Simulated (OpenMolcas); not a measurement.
**[CoCNCl5]3− ([Co(CN)Cl5]3-): a chain of runs**

Wanted: a series of 11 runs (ROHF/ANO-R0, CASSCF(6,5)/ANO-R1, CASPT2(6,5)/ANO-R1, SC-NEVPT2(6,5)/ANO-R1, MC-PDFT[ftBLYP](6,5)/ANO-R1, CASPT2[IPEA 0.1](6,5)/ANO-R1) of CCl5CoN. 

The results are computed with OpenMolcas 26.06.

1 further run of the same task is left out (it didn't finish).

## 1. The molecule

[CoCNCl5]3− has 8 atoms, charge -3, and is taken as a quintet. SMILES: `N#[C][Co-3]([Cl])([Cl])([Cl])([Cl])[Cl]`. The shape comes from GFN2-xTB, which is rough for such elements, and wasn't checked as a minimum.

Bond lengths: Co1–C2 2.022 Å, C2–N3 1.155 Å, Co1–Cl4 2.484 Å, Co1–Cl5 2.412 Å, Co1–Cl6 2.419 Å, Co1–Cl7 2.415 Å, Co1–Cl8 2.420 Å. Some angles: Co1–C2–N3 178.3°, C2–Co1–Cl4 179.2°, C2–Co1–Cl5 90.6°, C2–Co1–Cl6 90.3°, C2–Co1–Cl7 91.3°, C2–Co1–Cl8 89.9°, Cl4–Co1–Cl5 89.8°, Cl4–Co1–Cl6 89.3°, Cl4–Co1–Cl7 89.5°, Cl4–Co1–Cl8 89.3°.

## 2. A single-point energy at ROHF/ANO-R0 (sfX2C) (run 1)

Input file mol.xyz:

```xyz
8

Co    -0.000040     0.009300    -0.328230
C      0.003020    -0.006010     1.694170
N      0.031650    -0.037100     2.848330
Cl    -0.020880    -0.003620    -2.811780
Cl     2.411520    -0.010250    -0.357880
Cl    -2.418480     0.034680    -0.337450
Cl     0.014820     2.423500    -0.363410
Cl    -0.021610    -2.410490    -0.343750
```

Input file step1.inp:

```
* CCl5CoN Hartree-Fock
&GATEWAY
COORD = mol.xyz
BASIS = ANO-R0
GROUP = NoSym
&SEWARD
&SCF
UHF
CHARGE = -3
SPIN = 5
PRORBITALS = 1
&RASSCF
FILEORB = $Project.UnaOrb
SPIN = 5
NACTEL = 4 0 0
INACTIVE = 62
RAS2 = 4
OUTORBITALS = Canonical
ORBLISTING = NoCore
```

Command:

```console
$ export MOLCAS_MEM=1860
$ pymolcas step1.inp > step1.log
```

Output (excerpt; [...] marks lines left out):

```text
--- Start Module: gateway ---
[...]
--- Stop Module: gateway /rc=_RC_ALL_IS_WELL_ ---
[...]
      Basis functions           70
[...]
--- Start Module: scf ---
[...]
       Convergence after 250 Iterations
[...]
::    Total SCF energy                              -3788.1555802816
[...]
      Total spin, S                                     2.0005562407
[...]
--- Stop Module: scf /rc=_RC_ALL_IS_WELL_ ---
[...]
--- Start Module: rasscf ---
[...]
      Number of active orbitals                  4
[...]
      Spin quantum number                      2.0
[...]
      Active orbitals                            4
[...]
      Number of CSFs                             1
[...]
      Number of root(s) required                 1
[...]
      Convergence after 20 iterations
[...]
      printout of CI-coefficients larger than  0.05 for root  1
      energy=   -3788.155306
      conf/sym  1111     Coeff  Weight
             1  uuuu   1.00000 1.00000
      Natural orbitals and occupation numbers for root  1
      sym 1:   1.000000   1.000000   1.000000   1.000000
      ************************************************************************************************************************
      *                                                    Final results                                                     *
[...]
::    RASSCF root number  1 Total energy:  -3788.15530583
[...]
      Total electronic charge=  128.000000
      Total            charge=   -3.000000
[...]
      Dipole Moment (debye):
      Origin of the operator (angstrom)=   -0.0028    0.0044   -0.4099
                   X= -6.6906E-01               Y=  7.2211E-02               Z= -8.1490E+00           Total=  8.1767E+00
      Center of Charge (angstrom)
[...]
--- Stop Module: rasscf /rc=_RC_ALL_IS_WELL_ ---
[...]
```

It took 54 s on 1 thread of Arm Neoverse V1, shared host; peak memory 0.46 GiB.

## 3. The vertical excitations at CASSCF(6,5)/ANO-R1 (sfX2C, RICD fitting, 5 states averaged) (run 2)

mol.xyz is that of step 2.

Input file step2.inp:

```
>>> EXPORT MOLCAS_PRINT=2
&GATEWAY
Coord=mol.xyz
Basis=ANO-R0
Group=NoSym
&SEWARD
&RASSCF
FileOrb=$CurrDir/step1.RasOrb
Alter=2
1 43 62
1 44 63
Spin=5
Nactel=6 0 0
Inactive=61
Ras2=5
CIRoot=5 5 1
OrbListing=Nothing
>>> COPY $Project.RunFile RUNFIL1
>>> COPY $Project.RasOrb INPORB
&GATEWAY
Coord=mol.xyz
Basis=ANO-R1
Group=NoSym
RICD
&SEWARD
>>> COPY $Project.RunFile RUNFIL2
&EXPBAS
&RASSCF
FileOrb=$Project.ExpOrb
Spin=5
Nactel=6 0 0
Inactive=61
Ras2=5
CIRoot=5 5 1
OrbListing=NoCore
```

Command:

```console
$ export MOLCAS_MEM=1860
$ pymolcas step2.inp > step2.log
```

Output (excerpt; [...] marks lines left out):

```text
--- Start Module: gateway ---
[...]
--- Stop Module: gateway /rc=_RC_ALL_IS_WELL_ ---
[...]
      Basis functions           70
[...]
      Number of active orbitals                  5
[...]
      Spin quantum number                      2.0
[...]
      Active orbitals                            5
[...]
      Number of CSFs                             5
[...]
      Number of root(s) required                 5
[...]
      Convergence after 33 iterations
[...]
      printout of CI-coefficients larger than  0.05 for root  1
      energy=   -3788.117164
      conf/sym  11111     Coeff  Weight
             1  2uuuu  -0.13537 0.01833
             2  u2uuu  -0.62806 0.39446
             3  uu2uu  -0.70153 0.49214
             4  uuu2u  -0.30814 0.09495
[...]
      Natural orbitals and occupation numbers for root  1
      sym 1:   1.000000   1.000000   2.000000   1.000000   1.000000
      Natural orbitals and occupation numbers for root  2
      sym 1:   1.000000   2.000000   1.000000   1.000000   1.000000
      Natural orbitals and occupation numbers for root  3
      sym 1:   2.000000   1.000000   1.000000   1.000000   1.000000
[...]
::    RASSCF root number  1 Total energy:  -3788.11716360
::    RASSCF root number  2 Total energy:  -3788.11691742
[...]
      Basis functions          149
[...]
--- Start Module: expbas ---
[...]
      Convergence after 21 iterations
[...]
      Natural orbitals and occupation numbers for root  2
      sym 1:   1.000000   1.000000   2.000000   1.000000   1.000000
      Natural orbitals and occupation numbers for root  3
      sym 1:   1.000000   2.000000   1.000000   1.000000   1.000000
      Natural orbitals and occupation numbers for root  4
      sym 1:   1.000000   1.000000   1.000000   2.000000   1.000000
      Natural orbitals and occupation numbers for root  5
      sym 1:   1.000000   1.000000   1.000000   1.000000   2.000000
      ************************************************************************************************************************
      *                                                    Final results                                                     *
[...]
::    RASSCF root number  2 Total energy:  -3788.86008872
::    RASSCF root number  3 Total energy:  -3788.86002188
::    RASSCF root number  4 Total energy:  -3788.82854933
::    RASSCF root number  5 Total energy:  -3788.80971124
[...]
      Total electronic charge=  128.000000
      Total            charge=   -3.000000
[...]
```

It took 75 s on 1 thread of Arm Neoverse V1, shared host; peak memory 0.46 GiB.

The roots found:

| excited state | energy (eV) |
| --- | --- |
| 1 | 0.042 |
| 2 | 0.044 |
| 3 | 0.901 |
| 4 | 1.413 |

Runs 3 to 5 aren't shown in full; the table further down has their settings and results.

## 4. The excited states at MC-PDFT[ftBLYP](6,5)/ANO-R1 (sfX2C, RICD fitting, 5 states averaged) (run 6)

mol.xyz is that of step 3.

Input file step6.inp:

```
&GATEWAY
 Coord
 mol.xyz
 Basis
 ANO-R1
 Group
 NoSym
 RICD

&SEWARD

&RASSCF
 FileOrb
 $CurrDir/step2.RasOrb
 Spin
 5
 Nactel
 6 0 0
 Inactive
 61
 Ras2
 5
 CIRoot
 5 5 1
 OrbListing
 NoCore

&MCPDFT
 KSDFT
 FT:BLYP
```

Command:

```console
$ export MOLCAS_MEM=1860
$ pymolcas step6.inp > step6.log
```

Output (excerpt; [...] marks lines left out):

```text
--- Start Module: gateway ---
[...]
--- Stop Module: gateway /rc=_RC_ALL_IS_WELL_ ---
[...]
      Basis functions          149
[...]
--- Start Module: rasscf ---
[...]
      Number of active orbitals                  5
[...]
      Spin quantum number                      2.0
[...]
      Active orbitals                            5
[...]
      Number of CSFs                             5
[...]
      Number of root(s) required                 5
[...]
      Convergence after  4 iterations
[...]
      printout of CI-coefficients larger than  0.05 for root  1
      energy=   -3788.861648
      conf/sym  11111     Coeff  Weight
             1  2uuuu   0.11663 0.01360
             2  u2uuu  -0.71160 0.50638
             3  uu2uu  -0.38064 0.14489
             4  uuu2u  -0.18397 0.03384
             5  uuuu2  -0.54890 0.30129
[...]
      Natural orbitals and occupation numbers for root  1
      sym 1:   1.000000   2.000000   1.000000   1.000000   1.000000
      Natural orbitals and occupation numbers for root  2
      sym 1:   1.000000   2.000000   1.000000   1.000000   1.000000
      Natural orbitals and occupation numbers for root  3
      sym 1:   1.000000   1.000000   2.000000   1.000000   1.000000
      Natural orbitals and occupation numbers for root  4
      sym 1:   1.000000   1.000000   1.000000   2.000000   1.000000
      Natural orbitals and occupation numbers for root  5
      sym 1:   2.000000   1.000000   1.000000   1.000000   1.000000
      ************************************************************************************************************************
      *                                                    Final results                                                     *
[...]
::    RASSCF root number  1 Total energy:  -3788.86164812
::    RASSCF root number  2 Total energy:  -3788.86008865
[...]
      Total electronic charge=  128.000000
      Total            charge=   -3.000000
[...]
      Dipole Moment (debye):
      Origin of the operator (angstrom)=   -0.0028    0.0044   -0.4099
                   X=  3.5643E-02               Y=  1.0945E-01               Z= -1.5895E+00           Total=  1.5937E+00
      Center of Charge (angstrom)
[...]
--- Stop Module: rasscf /rc=_RC_ALL_IS_WELL_ ---
[...]
::    MCPDFT root number  2 Total energy:  -3794.95618722
::    MCPDFT root number  3 Total energy:  -3794.95613036
::    MCPDFT root number  4 Total energy:  -3794.89794490
::    MCPDFT root number  5 Total energy:  -3794.87207783
[...]
```

It took 50 s on 1 thread of Arm Neoverse V1, shared host; peak memory 0.15 GiB.

The roots found:

| excited state | energy (eV) |
| --- | --- |
| 1 | 0.017 |
| 2 | 0.018 |
| 3 | 1.601 |
| 4 | 2.305 |

Runs 7 to 10 aren't shown in full; the table further down has their settings and results.

[end of part 1 of 2]
